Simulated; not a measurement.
# KLu: a trial structure relaxed

Where does this trial cell of KLu go when cell and atoms are let free?

Computed with an electronic-structure code (DFT PBE, scalar-relativistic, plane waves, PAW, unless a step's input says otherwise).

2 further runs of the same task are left out: 1 that didn't finish, 1 set aside as unsound or not needed.

**1. The starting structure**

The structure is cubic, space group Fm-3m (No. 225). Conventional cell: a = 6.388 Å, b = 6.388 Å, c = 6.388 Å, α = 90.00°, β = 90.00°, γ = 90.00°. K (site symmetry m-3m) has 6 Lu at 3.19 Å as nearest neighbours. Lu (site symmetry m-3m) is surrounded by 6 K at 3.19 Å.

As a file:

```
K Lu
1.0
     0.00000    3.19412    3.19412
     3.19412    0.00000    3.19412
     3.19412    3.19412    0.00000
K Lu
1 1
Direct
  0.50000 0.50000 0.50000
  0.00000 0.00000 0.00000
```

The cell is invented: species swapped into a database cell of EuTe (Fm-3m, No. 225), with Lu on the Eu sites and K on the Te sites. Lengths come from tabulated atomic sizes and are only a guess.

**2. A first look at the guess**

Input file input.yaml:

```yaml
crystal:
  lattice:
    - [0.0, 3.19411596, 3.19411596]
    - [3.19411596, 0.0, 3.19411596]
    - [3.19411596, 3.19411596, 0.0]
  atoms:
    - { symbol: K, position: [0.5, 0.5, 0.5] }
    - { symbol: Lu, position: [0.0, 0.0, 0.0] }
basis:
  ecutwfc: 420
kpoints:
  mp_grid: { grid: [6, 6, 6] }
hamiltonian:
  xc: pbe
scf:
  occupations: { method: gaussian, width: 0.1 }
  lower_state_search: "off"
output:
  forces: true
  stress: true
  eigenvalues: true
```

Command:

```bash
dft run input.yaml --threads 1 --pin off --max-ram 2048MiB --backend cpu --events-out ev --progress --plain --runs-dir out
```

Output, shortened:

```text
[...]
SCF converged after 10 iterations
Free energy (F): -16267.350523 eV
[...]
E sigma→0 (E₀):  -16267.347147 eV
Entropy (-TS):   -0.006752 eV (-3.376 meV/atom)
Fermi energy:    9.184204 eV
[...]
--- Forces (eV/Å), atoms counted from 1 ---
  atom   1  K      0.00000000    -0.00000000    -0.00000000
  atom   2  Lu    -0.00000000     0.00000000     0.00000000
[...]
--- Stress (GPa, compression-positive) ---
        5.072736       0.000000      -0.000000
       -0.000000       5.072736      -0.000000
        0.000000      -0.000000       5.072736
  P = ⅓ Tr σ = 5.0727 GPa (50.727 kbar)
--- Band table (eV; the first three rows and the last of 16) ---
  k-point 0: bands = ["-48.5489", "-21.8961", "-19.1862", "-19.1862", "-19.1862", "-5.4500", "-5.4500", "-5.4500", "2.7392", "2.7392", "2.7392", "2.7573", "2.7573", "2.7573", "2.7649", "4.7937", "9.4226", "9.4226", "9.4226", "9.8705", "9.8705"]
[...]
```

It took 2.1 s on 1 thread of Arm Neoverse V1, shared host; peak memory 0.32 GiB.

From the probe: pressure 5.1 GPa, largest force 0.00 eV/Å, gap on this mesh none (metal). A guess like this is first relaxed loosely on the coarse mesh.

**3. Rough relaxation on the coarse mesh**

Changes to input.yaml since step 2:

```diff
@@ -21 +21,6 @@
   eigenvalues: true
+relax:
+  adjacent_minimum: "off"
+  f_tol: 0.04
+  max_steps: 70
+  cell: { stress_tol: 0.4 }
```

Command:

```bash
dft run input.yaml --threads 1 --pin off --max-ram 2048MiB --backend cpu --events-out ev --progress --plain --runs-dir out
```

Output:

```text
Warning: RAYON_NUM_THREADS=1 ignored (pool sized by the plan → 1); use --threads N
Engine: dft, aarch64-unknown-linux-gnu
Pseudopotentials: kind: paw
Pseudopotential: K, paw, valence charge 9, recommended cutoff 420 eV (normal), K.paw
Pseudopotential: Lu, paw, valence charge 25, recommended cutoff 420 eV (normal), Lu.paw
Functional definition: PBE
  parameter kappa = 0.804
  parameter beta = 0.06672455060314922
  exchange = pbe_x(kappa = kappa, mu = beta*pi^2/3)
  correlation = pbe_c(beta = beta)
Crystal: 2 atoms, lattice volume = 65.175 Å³
Basis set: ecut = 420 eV, 1243 PW (Γ), exchange–correlation on 64×64×64 points (8 copies of the dense FFT grid, shifted against one another)
Bands: 21, of which v1, the nominal top of the filled ones, is band 17 counted from 1 (16 counted from 0)
Symmetry: 48 space group operations
Space group: Fm-3m (ITA 225), of the structure as read, at distance tolerance 4.0e-5 Å
k-points: 16 of 216
Non-local potential: K, projectors of the file, l = 0: 3, l = 1: 2, l = 2: 2
Non-local potential: Lu, projectors of the file, l = 0: 3, l = 1: 2, l = 2: 2, l = 3: 3
PAW form: soft (Blöchl's): semilocal exchange-correlation on the pseudo side does not see the compensation charge
PAW one-centre angular grid: K, 110 points (default); XC on 64 Gauss nodes
PAW one-centre angular grid: Lu, 590 points (default); XC on 64 Gauss nodes
Initial density: superposition of atomic densities (neutral atoms: chi_scale 0, normalization atom), corrected by the library's trained network
Initial wavefunctions: pseudopotential atomic-orbital guess
Functional: x = pbe(κ = 0.804, μ = 0.2195149727645171), c = pbe(β = 0.06672455060314922)
SCF iter   1: F=—  HF=-16267.357422 eV  |F-HF|=—  |Δ(HF+E_count)|=         —  Δρ=3.33e-3  dr2=9.05e-3  ethr=1.77e-3  ⟨swp⟩=6.3  Hψ=1673  notcnv=0
preconditioner: auto → Kerker (q_TF=auto, 2.448 Å⁻¹)  [metal: Δε(μ)=0.043 eV  Ē_g=9.071 eV  σ=0.100 eV  W_gap=0.23  n_scr=14 (ndim 8)  ℏωp=22.5 eV  f_vac=0.000  D(μ)=1.43/eV (n_scr^D=14)]
SCF iter   2: F=—  HF=-16267.354480 eV  |F-HF|=—  |Δ(HF+E_count)|=   2.94e-3  Δρ=1.83e-3  dr2=2.10e-3  ethr=2.66e-5  ⟨swp⟩=3.4  Hψ=1044  notcnv=0
SCF iter   3: F=—  HF=-16267.351518 eV  |F-HF|=—  |Δ(HF+E_count)|=   2.96e-3  Δρ=1.53e-3  dr2=2.33e-3  ethr=6.19e-6  ⟨swp⟩=3.0  Hψ=679  notcnv=0
SCF iter   4: F=—  HF=-16267.350748 eV  |F-HF|=—  |Δ(HF+E_count)|=   7.70e-4  Δρ=7.74e-4  dr2=6.39e-4  ethr=6.19e-6  ⟨swp⟩=2.1  Hψ=504  notcnv=0
SCF iter   5: F=—  HF=-16267.350682 eV  |F-HF|=—  |Δ(HF+E_count)|=   6.61e-5  Δρ=1.84e-4  dr2=2.05e-5  ethr=1.88e-6  ⟨swp⟩=2.0  Hψ=610  notcnv=0
SCF iter   6: F=—  HF=-16267.350595 eV  |F-HF|=—  |Δ(HF+E_count)|=   8.67e-5  Δρ=2.92e-4  dr2=3.75e-5  ethr=6.02e-8  ⟨swp⟩=3.8  Hψ=964  notcnv=0
SCF iter   7: F=—  HF=-16267.350552 eV  |F-HF|=—  |Δ(HF+E_count)|=   4.35e-5  Δρ=1.41e-4  dr2=8.97e-6  ethr=6.02e-8  ⟨swp⟩=2.7  Hψ=812  notcnv=0
SCF iter   8: F=—  HF=-16267.350525 eV  |F-HF|=—  |Δ(HF+E_count)|=   2.63e-5  Δρ=2.44e-5  dr2=3.04e-7  ethr=2.64e-8  ⟨swp⟩=3.0  Hψ=761  notcnv=0
SCF iter   9: F=—  HF=-16267.350523 eV  |F-HF|=—  |Δ(HF+E_count)|=   2.32e-6  Δρ=7.19e-6  dr2=2.41e-8  ethr=2.94e-10  ⟨swp⟩=9.0  Hψ=2369  notcnv=0
SCF iter  10: F=-16267.350523 eV  HF=-16267.350523 eV  |F-HF|=7.82e-11  |Δ(HF+E_count)|=   2.37e-7  Δρ=1.94e-6  dr2=1.23e-9  ethr=7.09e-11  ⟨swp⟩=5.7  Hψ=1575  notcnv=0
SCF 1 converged in 10 iterations: F = -16267.350523 eV  dr2 = 1.23e-9
relax step   1: F+E_penalty+E_count = -16267.35052277 eV  Δ(F+E_penalty+E_count) = +0.000e0 eV  max|allowed force component| = 1.829e-29 eV/Å  Δτ_max = 0.0000 Å  P = +5.073 GPa  Ω = 65.175 Å³  (10 SCF iters, dr2 threshold 1.00e-7 eV, accepted)
Crystal: 2 atoms, lattice volume = 75.442 Å³
Basis set: ecut = 420 eV, 1459 PW (Γ), exchange–correlation on 64×64×64 points (8 copies of the dense FFT grid, shifted against one another)
Initial density: handed on by an earlier stage of this run
Initial wavefunctions: those handed on with the density
iter 1 solved again at ethr=4.98e-5 eV; its pass at ethr=3.10e-3 eV (dr2=1.69e-2 eV) is discarded
SCF iter   1: F=—  HF=-16267.576936 eV  |F-HF|=—  |Δ(HF+E_count)|=         —  Δρ=3.37e-3  dr2=1.45e-2  ethr=4.98e-5  ⟨swp⟩=2.9  Hψ=2989  notcnv=0
preconditioner: auto → Kerker (q_TF=auto, 2.389 Å⁻¹)  [metal: Δε(μ)=0.026 eV  Ē_g=8.997 eV  σ=0.100 eV  W_gap=0.15  n_scr=14 (ndim 8)  ℏωp=20.9 eV  f_vac=0.000  D(μ)=2.19/eV (n_scr^D=14)]
SCF iter   2: F=—  HF=-16267.576340 eV  |F-HF|=—  |Δ(HF+E_count)|=   5.96e-4  Δρ=2.39e-3  dr2=8.53e-3  ethr=4.26e-5  ⟨swp⟩=2.0  Hψ=448  notcnv=0
SCF iter   3: F=—  HF=-16267.577416 eV  |F-HF|=—  |Δ(HF+E_count)|=   1.08e-3  Δρ=1.28e-3  dr2=1.86e-3  ethr=2.51e-5  ⟨swp⟩=2.5  Hψ=640  notcnv=0
SCF iter   4: F=—  HF=-16267.575704 eV  |F-HF|=—  |Δ(HF+E_count)|=   1.71e-3  Δρ=8.83e-4  dr2=3.83e-4  ethr=5.48e-6  ⟨swp⟩=3.0  Hψ=904  notcnv=0
SCF iter   5: F=—  HF=-16267.575662 eV  |F-HF|=—  |Δ(HF+E_count)|=   4.16e-5  Δρ=2.49e-4  dr2=7.67e-5  ethr=1.13e-6  ⟨swp⟩=3.3  Hψ=858  notcnv=0
SCF iter   6: F=—  HF=-16267.575621 eV  |F-HF|=—  |Δ(HF+E_count)|=   4.19e-5  Δρ=7.50e-5  dr2=5.31e-6  ethr=2.26e-7  ⟨swp⟩=3.4  Hψ=820  notcnv=0
SCF iter   7: F=—  HF=-16267.575623 eV  |F-HF|=—  |Δ(HF+E_count)|=   2.16e-6  Δρ=5.47e-5  dr2=1.87e-6  ethr=1.56e-8  ⟨swp⟩=3.0  Hψ=780  notcnv=0
SCF iter   8: F=—  HF=-16267.575622 eV  |F-HF|=—  |Δ(HF+E_count)|=   2.99e-7  Δρ=1.62e-5  dr2=2.07e-7  ethr=5.49e-9  ⟨swp⟩=2.5  Hψ=650  notcnv=0
SCF iter   9: F=-16267.575622 eV  HF=-16267.575622 eV  |F-HF|=6.69e-8  |Δ(HF+E_count)|=   5.12e-8  Δρ=8.14e-6  dr2=5.30e-8  ethr=5.88e-10  ⟨swp⟩=8.1  Hψ=2006  notcnv=0
SCF 2 converged in 9 iterations: F = -16267.575622 eV  dr2 = 5.30e-8
relax step   2: F+E_penalty+E_count = -16267.57562227 eV  Δ(F+E_penalty+E_count) = -2.251e-1 eV  max|allowed force component| = 8.562e-30 eV/Å  Δτ_max = 0.0000 Å  P = +2.299 GPa  Ω = 75.442 Å³  energy of the carried Pulay correction = -1.335e-3 eV  (9 SCF iters, dr2 threshold 2.00e-7 eV, accepted)
Crystal: 2 atoms, lattice volume = 86.712 Å³
Basis set: ecut = 420 eV, 1687 PW (Γ), exchange–correlation on 64×64×64 points (8 copies of the dense FFT grid, shifted against one another)
iter 1 solved again at ethr=2.93e-5 eV; its pass at ethr=3.10e-3 eV (dr2=9.98e-3 eV) is discarded
SCF iter   1: F=—  HF=-16267.664949 eV  |F-HF|=—  |Δ(HF+E_count)|=         —  Δρ=2.33e-3  dr2=9.07e-3  ethr=2.93e-5  ⟨swp⟩=3.1  Hψ=3068  notcnv=0
preconditioner: auto → none  [insulator: Δε(μ)=0.142 eV  Ē_g=8.967 eV  σ=0.100 eV  W_gap=0.63  n_scr=14 (ndim 8)  ℏωp=19.5 eV  f_vac=0.000  D(μ)=1.27/eV (n_scr^D=8)  ε∞_Penn≈5.7]
SCF iter   2: F=—  HF=-16267.664452 eV  |F-HF|=—  |Δ(HF+E_count)|=   4.97e-4  Δρ=1.14e-3  dr2=1.64e-3  ethr=2.67e-5  ⟨swp⟩=3.0  Hψ=677  notcnv=0
SCF iter   3: F=—  HF=-16267.664874 eV  |F-HF|=—  |Δ(HF+E_count)|=   4.22e-4  Δρ=7.67e-4  dr2=5.09e-4  ethr=4.83e-6  ⟨swp⟩=3.0  Hψ=868  notcnv=0
SCF iter   4: F=—  HF=-16267.664579 eV  |F-HF|=—  |Δ(HF+E_count)|=   2.95e-4  Δρ=1.25e-4  dr2=1.38e-5  ethr=1.50e-6  ⟨swp⟩=3.0  Hψ=920  notcnv=0
SCF iter   5: F=—  HF=-16267.664579 eV  |F-HF|=—  |Δ(HF+E_count)|=   8.54e-7  Δρ=2.95e-5  dr2=3.38e-7  ethr=4.05e-8  ⟨swp⟩=3.6  Hψ=777  notcnv=0
SCF iter   6: F=-16267.664579 eV  HF=-16267.664579 eV  |F-HF|=1.57e-8  |Δ(HF+E_count)|=   3.13e-7  Δρ=6.30e-6  dr2=2.20e-8  ethr=5.88e-10  ⟨swp⟩=9.9  Hψ=2238  notcnv=0
SCF 3 converged in 6 iterations: F = -16267.664579 eV  dr2 = 2.20e-8
relax step   3: F+E_penalty+E_count = -16267.66457890 eV  Δ(F+E_penalty+E_count) = -8.896e-2 eV  max|allowed force component| = 6.968e-29 eV/Å  Δτ_max = 0.0000 Å  P = +0.411 GPa  Ω = 86.712 Å³  energy of the carried Pulay correction = -2.594e-3 eV  (6 SCF iters, dr2 threshold 2.00e-7 eV, accepted)
Crystal: 2 atoms, lattice volume = 89.619 Å³
Basis set: ecut = 420 eV, 1807 PW (Γ), exchange–correlation on 64×64×64 points (8 copies of the dense FFT grid, shifted against one another)
iter 1 solved again at ethr=1.93e-6 eV; its pass at ethr=3.10e-3 eV (dr2=6.55e-4 eV) is discarded
SCF iter   1: F=—  HF=-16267.668481 eV  |F-HF|=—  |Δ(HF+E_count)|=         —  Δρ=5.03e-4  dr2=4.79e-4  ethr=1.93e-6  ⟨swp⟩=3.9  Hψ=2720  notcnv=0
preconditioner: auto → none  [insulator: Δε(μ)=0.146 eV  Ē_g=8.914 eV  σ=0.100 eV  W_gap=0.57  n_scr=14 (ndim 8)  ℏωp=19.2 eV  f_vac=0.000  D(μ)=1.21/eV (n_scr^D=8)  ε∞_Penn≈5.6]
SCF iter   2: F=—  HF=-16267.668455 eV  |F-HF|=—  |Δ(HF+E_count)|=   2.66e-5  Δρ=2.54e-4  dr2=7.80e-5  ethr=1.41e-6  ⟨swp⟩=3.0  Hψ=698  notcnv=0
SCF iter   3: F=—  HF=-16267.668456 eV  |F-HF|=—  |Δ(HF+E_count)|=   1.31e-6  Δρ=1.63e-4  dr2=2.51e-5  ethr=2.29e-7  ⟨swp⟩=3.0  Hψ=848  notcnv=0
SCF iter   4: F=—  HF=-16267.668447 eV  |F-HF|=—  |Δ(HF+E_count)|=   9.16e-6  Δρ=3.13e-5  dr2=9.33e-7  ethr=7.39e-8  ⟨swp⟩=3.0  Hψ=805  notcnv=0
SCF iter   5: F=-16267.668447 eV  HF=-16267.668447 eV  |F-HF|=7.62e-9  |Δ(HF+E_count)|=   4.66e-7  Δρ=6.23e-6  dr2=1.34e-8  ethr=5.88e-10  ⟨swp⟩=10.0  Hψ=2177  notcnv=0
SCF 4 converged in 5 iterations: F = -16267.668447 eV  dr2 = 1.34e-8
relax step   4: F+E_penalty+E_count = -16267.66844716 eV  Δ(F+E_penalty+E_count) = -3.868e-3 eV  max|allowed force component| = 1.279e-29 eV/Å  Δτ_max = 0.0000 Å  P = +0.055 GPa  Ω = 89.619 Å³  energy of the carried Pulay correction = -2.890e-3 eV  (5 SCF iters, dr2 threshold 2.00e-7 eV, accepted)
Basis set: ecut = 420 eV, 1807 PW (Γ), exchange–correlation on 72×72×72 points (8 copies of the dense FFT grid, shifted against one another)
Initial wavefunctions: pseudopotential atomic-orbital guess (no wavefunctions were taken with the density)
iter 1 solved again at ethr=9.49e-8 eV; its pass at ethr=3.10e-3 eV (dr2=3.23e-5 eV) is discarded
SCF iter   1: F=—  HF=-16267.673580 eV  |F-HF|=—  |Δ(HF+E_count)|=         —  Δρ=5.12e-4  dr2=2.93e-5  ethr=9.49e-8  ⟨swp⟩=4.3  Hψ=3008  notcnv=0
preconditioner: auto → none  [insulator: Δε(μ)=0.143 eV  Ē_g=8.903 eV  σ=0.100 eV  W_gap=0.54  n_scr=14 (ndim 8)  ℏωp=19.2 eV  f_vac=0.000  D(μ)=1.19/eV (n_scr^D=8)  ε∞_Penn≈5.7]
SCF iter   2: F=—  HF=-16267.674032 eV  |F-HF|=—  |Δ(HF+E_count)|=   4.52e-4  Δρ=2.44e-4  dr2=8.77e-6  ethr=8.61e-8  ⟨swp⟩=2.0  Hψ=593  notcnv=0
SCF iter   3: F=—  HF=-16267.674118 eV  |F-HF|=—  |Δ(HF+E_count)|=   8.56e-5  Δρ=1.71e-4  dr2=3.91e-6  ethr=2.58e-8  ⟨swp⟩=2.6  Hψ=697  notcnv=0
SCF iter   4: F=—  HF=-16267.674178 eV  |F-HF|=—  |Δ(HF+E_count)|=   6.06e-5  Δρ=3.99e-5  dr2=5.13e-7  ethr=1.15e-8  ⟨swp⟩=2.0  Hψ=588  notcnv=0
SCF iter   5: F=—  HF=-16267.674182 eV  |F-HF|=—  |Δ(HF+E_count)|=   3.96e-6  Δρ=4.95e-6  dr2=1.15e-8  ethr=1.51e-9  ⟨swp⟩=2.0  Hψ=611  notcnv=0
SCF iter   6: F=-16267.674182 eV  HF=-16267.674182 eV  |F-HF|=2.26e-10  |Δ(HF+E_count)|=   2.18e-8  Δρ=8.63e-7  dr2=5.88e-10  ethr=3.76e-12  ⟨swp⟩=5.4  Hψ=2094  notcnv=0
SCF 5 converged in 6 iterations: F = -16267.674182 eV  dr2 = 5.88e-10
relax step   5: F+E_penalty+E_count = -16267.67418241 eV  Δ(F+E_penalty+E_count) = -5.735e-3 eV  max|allowed force component| = 1.699e-29 eV/Å  Δτ_max = 0.0000 Å  P = +0.115 GPa  Ω = 89.619 Å³  stress off target by 1.15e-1 GPa  SCF on the basis re-selected at this cell (its energy is not comparable with the rows above)  (6 SCF iters)
basis re-selected at this cell: Δ(F+E_penalty+E_count) = -5.735e-3 eV, ΔP = +0.060 GPa vs the last step (what re-selecting the basis moved, of the pressure what is left beyond the Pulay correction that the steps carried, after the strain that the cell walked since its last selection, with what the two solves' SCF thresholds leave and, on support functions, any second-order correction that the steps lacked; it is no measure of the basis error at this ecutwfc). The dense FFT grid was sized anew with the basis: this SCF ran on 36×36×36 points, the steps before it on 32×32×32, so part of this shift can come from that change (see relax.cell in the input reference). This SCF's stress stands 1.15e-1 GPa from its target on what of the cell is left free (relax.cell.stress_tol is 4.00e-1 GPa) and its largest allowed force component is 1.70e-29 eV/Å (relax.f_tol is 4.00e-2 eV/Å): within both
SCF converged after 6 iterations
Free energy (F): -16267.674182 eV
Harris-Foulkes:  -16267.674182 eV  (|F-HF|=2.26e-10)
Internal energy: -16267.668219 eV  (E = F + TS)
E sigma→0 (E₀):  -16267.671201 eV
Entropy (-TS):   -0.005963 eV (-2.982 meV/atom)
Fermi energy:    6.095114 eV
--- Per-component energies (eV) ---
  E_band       = -335.302533
  E_kinetic    = 663.411947
  E_local      = -8983.809769  (includes V_loc(G=0)·N_el)
  E_nonlocal   = 592.697903
  E_hartree    = 3742.827682
  E_xc         = -348.403922
  E_vxc        = -416.607933  (∫ρ·V_xc dr)
  E_paw        = -8156.683789  (= ΣΔE_a)
  E_vpaw       = 323.351361  (= ΣTr[D̂ρ^β])
  E_aug_tail   = 0.000031  (compensation charges beyond the density's cutoff)
  E_ewald      = -3777.708302
  E_smearing   = -0.005963  (= −TS)
  E_closure    = 0.000000  (closes the sum)
  Σ components = -16267.674182   (vs F -16267.674182, Δ=0.00e0)
--- Forces (eV/Å), atoms counted from 1 ---
  atom   1  K      0.00000000    -0.00000000    -0.00000000
  atom   2  Lu    -0.00000000     0.00000000    -0.00000000
  max |Σ_I F_I| component: 3.33e-29 eV/Å
--- Stress (GPa, compression-positive) ---
        0.114952       0.000000       0.000000
        0.000000       0.114952       0.000000
       -0.000000       0.000000       0.114952
  P = ⅓ Tr σ = 0.1150 GPa (1.150 kbar)
--- Band table (eV; the first three rows and the last of 16) ---
  k-point 0: bands = ["-52.1934", "-24.9862", "-22.7949", "-22.7949", "-22.7949", "-8.5186", "-8.5186", "-8.5186", "-0.8775", "-0.8775", "-0.8775", "-0.8648", "-0.8648", "-0.8648", "-0.8551", "2.1030", "6.5140", "6.5140", "6.5140", "6.8144", "6.8144"]
  k-point 1: bands = ["-52.1934", "-24.9863", "-22.7953", "-22.7950", "-22.7950", "-8.5330", "-8.5220", "-8.5220", "-0.8780", "-0.8776", "-0.8776", "-0.8657", "-0.8657", "-0.8648", "-0.8545", "2.4140", "6.3439", "6.6649", "6.6649", "6.9266", "6.9266"]
  k-point 2: bands = ["-52.1934", "-24.9865", "-22.7960", "-22.7954", "-22.7954", "-8.5613", "-8.5288", "-8.5288", "-0.8790", "-0.8779", "-0.8779", "-0.8674", "-0.8674", "-0.8647", "-0.8533", "3.2694", "5.9137", "6.8908", "6.8908", "7.3946", "7.3946"]
  k-point 15: bands = ["-52.1934", "-24.9844", "-22.7992", "-22.7977", "-22.7960", "-8.5533", "-8.5416", "-8.5409", "-0.8778", "-0.8777", "-0.8772", "-0.8681", "-0.8674", "-0.8670", "-0.8519", "4.7914", "5.6805", "5.9644", "6.3076", "7.4168", "8.0624"]
--- Relaxed structure (4 steps of the walk, 4 accepted, 1 SCFs on fresh bases) ---
  F+E_penalty+E_count = -16267.67418241 eV   max|allowed force component| = 1.699e-29 eV/Å   (the final SCF, on the basis selected at the relaxed cell)
  cell:  # Å, volume = 89.6191 Å³
    - [3.318361036423253e-33, 3.5518683009289616, 3.5518683009289616]
    - [3.5518683009289616, 1.3117381102909548e-33, 3.5518683009289616]
    - [3.5518683009289616, 3.5518683009289616, -4.923723414965023e-33]
  atoms:
    - { symbol: K, position: [0.5, 0.5, 0.5] }
    - { symbol: Lu, position: [-3.5172772318555334e-35, 3.266043143873638e-35, 6.280852199741387e-35] }
```

Wall time 10 s (1 thread of Arm Neoverse V1, shared host); peak memory 0.35 GiB.

The steps of the relaxation:

```csv
step,E - E(step 1) (eV/cell),largest force component (eV/Å),pressure (GPa),volume (Å³)
1,0.0000,0.0000,5.07,65.18
2,-0.2251,0.0000,2.30,75.44
3,-0.3141,0.0000,0.41,86.71
4,-0.3179,0.0000,0.06,89.62
5,-0.3237,0.0000,0.11,89.62
```

Step 1 is the start. Step 5 repeats the geometry before it on a plane-wave basis chosen anew for that cell, so its energy need not be comparable with the rows above.

Lengths and angles in the start's conventional setting:

|  | before | after | change |
| --- | --- | --- | --- |
| a (Å) | 6.388 | 7.104 | +11.2 % |
| b (Å) | 6.388 | 7.104 | +11.2 % |
| c (Å) | 6.388 | 7.104 | +11.2 % |
| volume (Å³/atom) | 32.59 | 44.81 | +37.5 % |
| shortest distance (Å) | 3.194 | 3.552 | +11.2 % |
| space group (0.01 Å) | Fm-3m | Fm-3m | same |

Forces and stress were held to the start's 48 operations: a distortion of lower symmetry was not tested.

(Part 1 of 2 ends here.)
